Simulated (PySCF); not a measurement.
# Gd(mal)3: forces at shaken geometries

Aim: move all atoms of relaxed Gd(mal)3 at random and read energies and forces. It is a constructed species; whether it can be made isn't addressed.

Computed with PySCF 2.14.0. Level: PBE0, Gd lcecp-1-SVP with ECP53, O def2-SVP, C def2-SVP, H def2-SVP; scalar-relativistic core potentials, no spin–orbit coupling.

3 further runs of the same task are left out: 2 for a known fault of the program, 1 that didn't finish. Runs told in other sessions of the task aren't counted.

**1. Starting geometry**

25 atoms, charge 0, spin multiplicity 1.

Bond lengths: Gd1–O2 2.314 Å, Gd1–O3 2.314 Å, Gd1–O10 2.314 Å, Gd1–O11 2.314 Å, Gd1–O18 2.314 Å, Gd1–O19 2.314 Å, O2–C4 1.260 Å, O3–C5 1.260 Å, C4–C6 1.401 Å, C4–H7 1.109 Å, C5–C6 1.401 Å, C5–H8 1.109 Å, C6–H9 1.091 Å, O10–C12 1.260 Å, O11–C13 1.260 Å, C12–C14 1.401 Å, C12–H15 1.109 Å, C13–C14 1.401 Å and more. Angles: O2–Gd1–O3 74.0°, O2–Gd1–O10 93.5°, O2–Gd1–O11 160.4°, O2–Gd1–O18 93.5°, O2–Gd1–O19 102.1°, O3–Gd1–O10 102.1°, O3–Gd1–O11 93.5°, O3–Gd1–O18 160.4°, O3–Gd1–O19 93.5°, O10–Gd1–O11 74.0°, O10–Gd1–O18 93.5°, O10–Gd1–O19 160.4°, O11–Gd1–O18 102.1°, O11–Gd1–O19 93.5°, O18–Gd1–O19 74.0°, Gd1–O2–C4 135.5°, Gd1–O3–C5 135.5°, O2–C4–C6 126.2° and more.

As a file:

```xyz
25

Gd    0.0000    0.0000    0.0000
O     1.8476   -0.6126    1.2506
O     1.8476    0.6126   -1.2506
C     3.0969   -0.5393    1.1033
C     3.0968    0.5393   -1.1033
C     3.7704    0.0000    0.0000
H     3.7195   -0.9425    1.9275
H     3.7195    0.9425   -1.9275
H     4.8610    0.0000    0.0000
O    -0.3932    1.9064    1.2506
O    -1.4544    1.2937   -1.2506
C    -1.0814    2.9516    1.1033
C    -2.0155    2.4123   -1.1033
C    -1.8852    3.2652    0.0000
H    -1.0435    3.6925    1.9275
H    -2.6760    2.7499   -1.9275
H    -2.4305    4.2097    0.0000
O    -1.4543   -1.2937    1.2506
O    -0.3932   -1.9064   -1.2506
C    -2.0154   -2.4123    1.1033
C    -1.0814   -2.9516   -1.1033
C    -1.8852   -3.2653    0.0000
H    -2.6760   -2.7500    1.9275
H    -1.0435   -3.6925   -1.9275
H    -2.4305   -4.2097    0.0000
```

Formal oxidation states: Gd +3. Ligands: mal is a β-dialdehyde anion (malondialdehyde). Each metal's 7 4f electrons lie in its core potential, so multiplicities, spins and levels count the valence alone. An earlier session relaxed this geometry at PBE0, Gd lcecp-1-SVP with ECP53, O def2-SVP, C def2-SVP, H def2-SVP (singlet, point group D3).

Its energy there is -834.403392 Eh.

**2. Atoms moved at random, σ = 0.03 Å**

Input file run.py (the lines that set the calculation):

```python
mol = gto.M(atom='''
Gd    -0.01819    -0.02541    -0.02645
O      1.82096    -0.61997     1.23457
O      1.86611     0.60034    -1.23026
C      3.10764    -0.52003     1.16899
C      3.02380     0.57826    -1.08241
C      3.76916     0.02393    -0.00239
H      3.66664    -0.91552     1.92232
H      3.69040     0.88284    -1.94546
H      4.92334     0.00199    -0.03810
O     -0.43327     1.90999     1.22092
O     -1.43785     1.30006    -1.26236
C     -1.06706     2.96715     1.10915
C     -1.99668     2.38506    -1.18905
C     -1.89256     3.25339    -0.01807
H     -1.06190     3.72201     1.96687
H     -2.63418     2.77151    -1.92627
H     -2.40838     4.25544     0.02663
O     -1.40020    -1.37328     1.31297
O     -0.40628    -1.90932    -1.23672
C     -2.00752    -2.38204     1.11252
C     -1.07573    -2.93407    -1.08026
C     -1.92516    -3.27685    -0.03431
H     -2.66493    -2.75420     1.90787
H     -1.03494    -3.70799    -1.90098
H     -2.40322    -4.23328    -0.00970''',
    basis={'Gd': 'lcecp-1-SVP', 'O': 'def2-SVP', 'C': 'def2-SVP', 'H': 'def2-SVP'},
    ecp={'Gd': 'lcecp-1-SVP'},
    charge=0, spin=0)
mf = dft.RKS(mol, xc='PBE0')
mf.grids.atom_grid = (50, 194)  # f atoms: unpruned, at least (60, 302)
mf = mf.density_fit()  # fitting sets: Gd AutoAux, O def2-universal-JKFIT, C def2-universal-JKFIT, H def2-universal-JKFIT
mf.conv_tol = 1e-08; mf.max_cycle = 55
mf.kernel(dm0)  # dm0: the density of the relaxed state
```

The run is started by

```bash
$ OMP_NUM_THREADS=8 python run.py
```

The program printed:

```text
init E= -834.432227358679
  HOMO = -0.246679035851942  LUMO = -0.0575737607890164  gap/eV = 5.14582
cycle= 1 E= -834.333779358068  delta_E= 0.0984  |g|= 0.271  |ddm|= 0.654
  HOMO = -0.232194785174904  LUMO = -0.062342797228662  gap/eV = 4.62191
cycle= 2 E= -834.293327849755  delta_E= 0.0405  |g|= 0.508  |ddm|= 0.86
  HOMO = -0.239508576680453  LUMO = -0.0551847186016196  gap/eV = 5.01571
cycle= 3 E= -834.352151442004  delta_E= -0.0588  |g|= 0.0369  |ddm|= 0.51
  HOMO = -0.242329991795502  LUMO = -0.0557774408973016  gap/eV = 5.07635
cycle= 4 E= -834.352354359472  delta_E= -0.000203  |g|= 0.0234  |ddm|= 0.0585
  HOMO = -0.241968171000506  LUMO = -0.0557596006189008  gap/eV = 5.06699
cycle= 5 E= -834.352477886493  delta_E= -0.000124  |g|= 0.00637  |ddm|= 0.0257
  HOMO = -0.241705120283118  LUMO = -0.0556072220875673  gap/eV = 5.06398
cycle= 6 E= -834.352485352013  delta_E= -7.47e-06  |g|= 0.00215  |ddm|= 0.00708
  HOMO = -0.241775401968727  LUMO = -0.0556053513247971  gap/eV = 5.06595
cycle= 7 E= -834.352486306061  delta_E= -9.54e-07  |g|= 0.000657  |ddm|= 0.00248
  HOMO = -0.241797326319752  LUMO = -0.0556207453552797  gap/eV = 5.06612
cycle= 8 E= -834.352486397489  delta_E= -9.14e-08  |g|= 0.000206  |ddm|= 0.000776
  HOMO = -0.241791951137223  LUMO = -0.0556241712932259  gap/eV = 5.06588
cycle= 9 E= -834.352486407044  delta_E= -9.56e-09  |g|= 8.82e-05  |ddm|= 0.000267
  HOMO = -0.24179150799944  LUMO = -0.0556198648543081  gap/eV = 5.06599
Extra cycle  E= -834.352486403852  delta_E= 3.19e-09  |g|= 0.000153  |ddm|= 0.000251
converged SCF energy = -834.352486403852
```

Wall time 28 s (8 threads of Arm Neoverse V1, shared host).

Read off: E = -834.352486 Eh (+1.385 eV from the relaxed state), HOMO -6.58 eV, LUMO -1.51 eV, Mulliken charge on Gd1 +1.37 e, largest force component 8.538 eV/Å. 

```
atom      Fx      Fy  Fz (eV/Å)
 Gd1   0.309   0.182      0.529
  O2   1.297   0.193      0.344
  O3  -7.646   0.542     -0.779
  C4  -2.706   1.919     -5.372
  C5   8.538  -1.190      0.337
  C6   0.676  -0.486      2.080
  H7   1.937  -1.335      2.847
  H8  -0.312   0.272      0.307
  H9  -1.939   0.196      0.000
 O10   1.214  -1.301      0.560
 O11   0.910  -2.319     -0.932
 C12  -1.820   1.117     -0.886
 C13   0.406   3.050      4.703
 C14   0.032   0.581     -0.416
 H15   0.157  -0.622     -0.739
 H16  -1.254   0.383     -2.050
 H17   0.336  -1.090     -0.406
 O18   2.191   4.103      0.307
 O19   1.097   1.875     -0.091
 C20  -2.025  -5.355     -1.656
 C21  -1.420  -2.847     -0.760
 C22   0.795   2.364      1.358
 H23  -0.451  -0.065      0.480
 H24   0.181   0.387      0.257
 H25  -0.504  -0.555     -0.023
```

**3. Atoms moved at random, σ = 0.1 Å**

Input file run.py (the lines that set the calculation):

```python
mol = gto.M(atom='''
Gd    -0.01698     0.00835     0.10169
O      1.88354    -0.62497     1.27917
O      1.69746     0.66289    -1.36459
C      2.96887    -0.72548     1.08376
C      3.15373     0.61350    -1.04208
C      3.79761    -0.02761     0.06408
H      3.78844    -0.86159     1.91400
H      3.62192     0.92523    -2.00444
H      4.95185     0.00082     0.08363
O     -0.54691     1.89364     1.47684
O     -1.31438     1.36966    -1.26883
C     -0.98458     2.89365     1.16248
C     -1.99978     2.31305    -1.00715
C     -1.66231     2.96419     0.09670
H     -1.07023     3.77441     1.95266
H     -2.84428     2.89365    -1.92434
H     -2.42512     4.21568    -0.05233
O     -1.57361    -1.33640     1.19678
O     -0.32606    -1.87243    -1.34291
C     -1.94536    -2.34077     0.97315
C     -1.14837    -2.92899    -1.15118
C     -1.84197    -3.26399     0.02357
H     -2.66314    -2.51952     1.97625
H     -1.05467    -3.74682    -2.09835
H     -2.44568    -4.28016    -0.12856''',
    basis={'Gd': 'lcecp-1-SVP', 'O': 'def2-SVP', 'C': 'def2-SVP', 'H': 'def2-SVP'},
    ecp={'Gd': 'lcecp-1-SVP'},
    charge=0, spin=0)
mf = dft.RKS(mol, xc='PBE0')
mf.grids.atom_grid = (50, 194)  # f atoms: unpruned, at least (60, 302)
mf = mf.density_fit()  # fitting sets: Gd AutoAux, O def2-universal-JKFIT, C def2-universal-JKFIT, H def2-universal-JKFIT
mf.conv_tol = 1e-08; mf.max_cycle = 55
mf.kernel(dm0)  # dm0: the density of the relaxed state
```

The run is started by

```bash
$ OMP_NUM_THREADS=8 python run.py
```

The program printed:

```text
init E= -833.67166309843
  HOMO = -0.382275936904886  LUMO = -0.243544321147411  gap/eV = 3.77508
cycle= 1 E= -833.877876491441  delta_E= -0.206  |g|= 0.676  |ddm|= 1.91
  HOMO = -0.139133137454557  LUMO = -0.0665270123612044  gap/eV = 1.97571
cycle= 2 E= -833.398670417183  delta_E= 0.479  |g|= 1.57  |ddm|= 2.43
  HOMO = -0.231511908600023  LUMO = -0.0705663786089051  gap/eV = 4.37955
cycle= 3 E= -833.983479954886  delta_E= -0.585  |g|= 0.305  |ddm|= 1.74
  HOMO = -0.246198787656286  LUMO = -0.0822403767759994  gap/eV = 4.46154
cycle= 4 E= -834.001410461806  delta_E= -0.0179  |g|= 0.117  |ddm|= 0.371
  HOMO = -0.251733792609386  LUMO = -0.0842567232549207  gap/eV = 4.55728
cycle= 5 E= -834.003967542559  delta_E= -0.00256  |g|= 0.0414  |ddm|= 0.146
  HOMO = -0.249843542935864  LUMO = -0.0813510536452178  gap/eV = 4.58491
cycle= 6 E= -834.004330587464  delta_E= -0.000363  |g|= 0.0129  |ddm|= 0.0499
  HOMO = -0.250256277474635  LUMO = -0.0812609973476768  gap/eV = 4.59860
cycle= 7 E= -834.004365790026  delta_E= -3.52e-05  |g|= 0.00462  |ddm|= 0.0151
  HOMO = -0.250344063254332  LUMO = -0.0815127654527075  gap/eV = 4.59413
cycle= 8 E= -834.004370084446  delta_E= -4.29e-06  |g|= 0.00129  |ddm|= 0.00556
  HOMO = -0.250305516627514  LUMO = -0.0815560278351732  gap/eV = 4.59191
cycle= 9 E= -834.004370421397  delta_E= -3.37e-07  |g|= 0.000597  |ddm|= 0.00189
  HOMO = -0.25033641963789  LUMO = -0.0815365427352397  gap/eV = 4.59328
cycle= 10 E= -834.004370507356  delta_E= -8.6e-08  |g|= 0.00016  |ddm|= 0.000739
  HOMO = -0.250340336526055  LUMO = -0.0815326666093483  gap/eV = 4.59349
cycle= 11 E= -834.004370512671  delta_E= -5.32e-09  |g|= 7.1e-05  |ddm|= 0.000181
  HOMO = -0.250332290129108  LUMO = -0.0815398170943773  gap/eV = 4.59308
Extra cycle  E= -834.004370509581  delta_E= 3.09e-09  |g|= 0.000142  |ddm|= 0.000204
converged SCF energy = -834.004370509581
```

It took 29 s on 8 threads of Arm Neoverse V1, shared host.

It gives: E = -834.004371 Eh (+10.858 eV from the relaxed state), HOMO -6.81 eV, LUMO -2.22 eV, Mulliken charge on Gd1 +1.34 e, largest force component 18.080 eV/Å. 

```
atom       Fx       Fy  Fz (eV/Å)
 Gd1    0.443    0.423     -1.812
  O2  -14.441   -0.087      2.208
  O3    5.403   -0.542      2.976
  C4   18.080    2.762     -1.298
  C5   -4.857   -1.591     -1.286
  C6   -1.363    0.547     -2.556
  H7   -1.481   -1.457     -0.239
  H8    0.491    0.350      1.041
  H9   -1.976   -0.348      0.180
 O10    6.877  -12.063      4.373
 O11    1.815   -5.568     -2.326
 C12   -2.224    9.614      4.384
 C13   -2.760    3.259     -3.533
 C14   -9.127   11.140     -5.244
 H15    0.615   -0.976     -1.360
 H16    2.299   -2.092      2.830
 H17    2.418   -3.500      0.876
 O18    8.502   17.690      1.141
 O19   -3.018   -2.561      1.414
 C20  -10.143  -13.922      4.965
 C21    3.901    0.615     -2.609
 C22   -0.341   -4.386     -5.686
 H23    0.384   -1.891     -2.106
 H24   -0.674    2.116      2.499
 H25    1.176    2.467      1.168
```

**4. Atoms moved at random, σ = 0.1 Å**

Input file run.py (the lines that set the calculation):

```python
mol = gto.M(atom='''
Gd    -0.03904    -0.08224     0.07490
O      1.80112    -0.68844     1.21556
O      1.88156     0.79697    -1.16725
C      3.23898    -0.50889     0.94344
C      3.24950     0.61082    -1.09322
C      3.91371     0.03764    -0.01969
H      3.59749    -0.85404     2.01392
H      3.62844     0.88391    -2.14476
H      4.99904     0.14349    -0.10918
O     -0.47663     1.66929     1.23666
O     -1.52061     1.28548    -1.31813
C     -1.08246     3.12072     1.17265
C     -2.08755     2.48879    -1.19581
C     -1.81192     3.19152    -0.03554
H     -0.90895     3.65568     2.06850
H     -2.63126     2.70878    -1.97391
H     -2.47030     4.35670     0.05353
O     -1.54490    -1.30250     1.24438
O     -0.35923    -1.95867    -1.16829
C     -2.06489    -2.41410     1.13661
C     -1.05509    -3.04571    -0.88600
C     -1.88680    -3.33683    -0.24948
H     -2.80211    -2.80455     1.99522
H     -1.12349    -3.70377    -1.77826
H     -2.44462    -4.25004    -0.01584''',
    basis={'Gd': 'lcecp-1-SVP', 'O': 'def2-SVP', 'C': 'def2-SVP', 'H': 'def2-SVP'},
    ecp={'Gd': 'lcecp-1-SVP'},
    charge=0, spin=0)
mf = dft.RKS(mol, xc='PBE0')
mf.grids.atom_grid = (50, 194)  # f atoms: unpruned, at least (60, 302)
mf = mf.density_fit()  # fitting sets: Gd AutoAux, O def2-universal-JKFIT, C def2-universal-JKFIT, H def2-universal-JKFIT
mf.conv_tol = 1e-08; mf.max_cycle = 55
mf.kernel(dm0)  # dm0: the density of the relaxed state
```

The run is started by

```bash
$ OMP_NUM_THREADS=8 python run.py
```

The program printed:

```text
init E= -833.342761727684
  HOMO = -0.420610194267589  LUMO = -0.291247404697081  gap/eV = 3.52014
cycle= 1 E= -833.763644172211  delta_E= -0.421  |g|= 0.913  |ddm|= 1.99
  HOMO = -0.0626590171801453  LUMO = -0.0343569271895585  gap/eV = 0.77014
cycle= 2 E= -832.259039134262  delta_E=  1.5  |g|=  2.6  |ddm|=  3.9
  HOMO = -0.210495230134305  LUMO = -0.0825232808948329  gap/eV = 3.48229
cycle= 3 E= -833.906379777619  delta_E= -1.65  |g|= 0.541  |ddm|= 2.94
  HOMO = -0.238571407828635  LUMO = -0.103613891823102  gap/eV = 3.67238
cycle= 4 E= -833.966978714434  delta_E= -0.0606  |g|= 0.192  |ddm|= 0.634
  HOMO = -0.23772144175867  LUMO = -0.107839568316717  gap/eV = 3.53427
cycle= 5 E= -833.97168647529  delta_E= -0.00471  |g|= 0.11  |ddm|= 0.247
  HOMO = -0.238034276733383  LUMO = -0.104375860790398  gap/eV = 3.63703
cycle= 6 E= -833.974076639847  delta_E= -0.00239  |g|= 0.0349  |ddm|= 0.134
  HOMO = -0.237671534222259  LUMO = -0.103107624003936  gap/eV = 3.66167
cycle= 7 E= -833.974372571789  delta_E= -0.000296  |g|= 0.00966  |ddm|= 0.0412
  HOMO = -0.237660204186858  LUMO = -0.103152268123665  gap/eV = 3.66015
cycle= 8 E= -833.974390896928  delta_E= -1.83e-05  |g|= 0.00371  |ddm|= 0.0105
  HOMO = -0.237716554369425  LUMO = -0.103239631553016  gap/eV = 3.65930
cycle= 9 E= -833.974393684846  delta_E= -2.79e-06  |g|= 0.0015  |ddm|= 0.00438
  HOMO = -0.237735899085483  LUMO = -0.103278027112424  gap/eV = 3.65879
cycle= 10 E= -833.974394093141  delta_E= -4.08e-07  |g|= 0.000758  |ddm|= 0.00218
  HOMO = -0.237718821321603  LUMO = -0.103266226713082  gap/eV = 3.65864
cycle= 11 E= -833.974394209718  delta_E= -1.17e-07  |g|= 0.000258  |ddm|= 0.000887
  HOMO = -0.237716144798208  LUMO = -0.103260216496867  gap/eV = 3.65873
cycle= 12 E= -833.974394225159  delta_E= -1.54e-08  |g|= 0.000111  |ddm|= 0.0003
  HOMO = -0.237712572506829  LUMO = -0.103261221381352  gap/eV = 3.65861
cycle= 13 E= -833.974394227668  delta_E= -2.51e-09  |g|= 4.65e-05  |ddm|= 0.00015
  HOMO = -0.237717375618364  LUMO = -0.103262491048287  gap/eV = 3.65870
Extra cycle  E= -833.974394226485  delta_E= 1.18e-09  |g|= 8.66e-05  |ddm|= 0.000143
converged SCF energy = -833.974394226485
```

Run time: 31 s. Hardware: 8 threads of Arm Neoverse V1, shared host.

Result: E = -833.974394 Eh (+11.674 eV from the relaxed state), HOMO -6.47 eV, LUMO -2.81 eV, Mulliken charge on Gd1 +1.26 e, largest force component 25.915 eV/Å. 

```
atom       Fx       Fy  Fz (eV/Å)
 Gd1    1.466    0.513     -1.577
  O2    5.603    0.931     -2.270
  O3    5.443   -1.008      0.775
  C4   -7.551   -3.324      8.958
  C5   -7.521    1.241     -3.484
  C6    2.275    2.018     -3.640
  H7    0.615    0.493     -2.564
  H8    0.618   -0.182      1.811
  H9    0.030   -0.479      0.643
 O10   -2.050    6.966      1.141
 O11   -1.715    3.276     -0.116
 C12    1.168  -10.148     -4.459
 C13    6.718   -7.769      4.776
 C14   -2.288    7.983      3.685
 H15   -0.069    1.209      0.764
 H16   -3.725    2.290     -4.452
 H17    1.896   -3.342     -0.731
 O18   -1.072   -1.503      1.008
 O19    0.013   -0.446      1.477
 C20   -1.126   -1.192     -1.759
 C21   22.436    8.537    -23.002
 C22  -23.987   -6.011     25.915
 H23    1.390    0.626     -1.397
 H24    1.274   -0.643     -0.479
 H25    0.161   -0.034     -1.024
```

**5. The displacements side by side**

| σ (Å) | energy rise (eV) | harmonic estimate −½ F·u (eV) | largest force component (eV/Å) |
| --- | --- | --- | --- |
| 0.03 | 1.385 | 1.420 | 8.54 |
| 0.1 | 10.858 | 10.068 | 18.08 |
| 0.1 | 11.674 | 11.158 | 25.92 |

Every displacement raises the energy. For a harmonic well the rise equals −½ F·u; the two differ by at most 7 % here (a move with σ = 0.1 Å), from anharmonicity, the grid and the small forces left at the relaxed point. The largest moves cost over 1 eV, far outside the harmonic range, so agreement there can come from errors that cancel between squeezed and stretched bonds. The bases are small and lack diffuse functions. Spin–orbit coupling is left out. The core potential fixes the 4f count, so no charge can pass from the ligands into that shell.
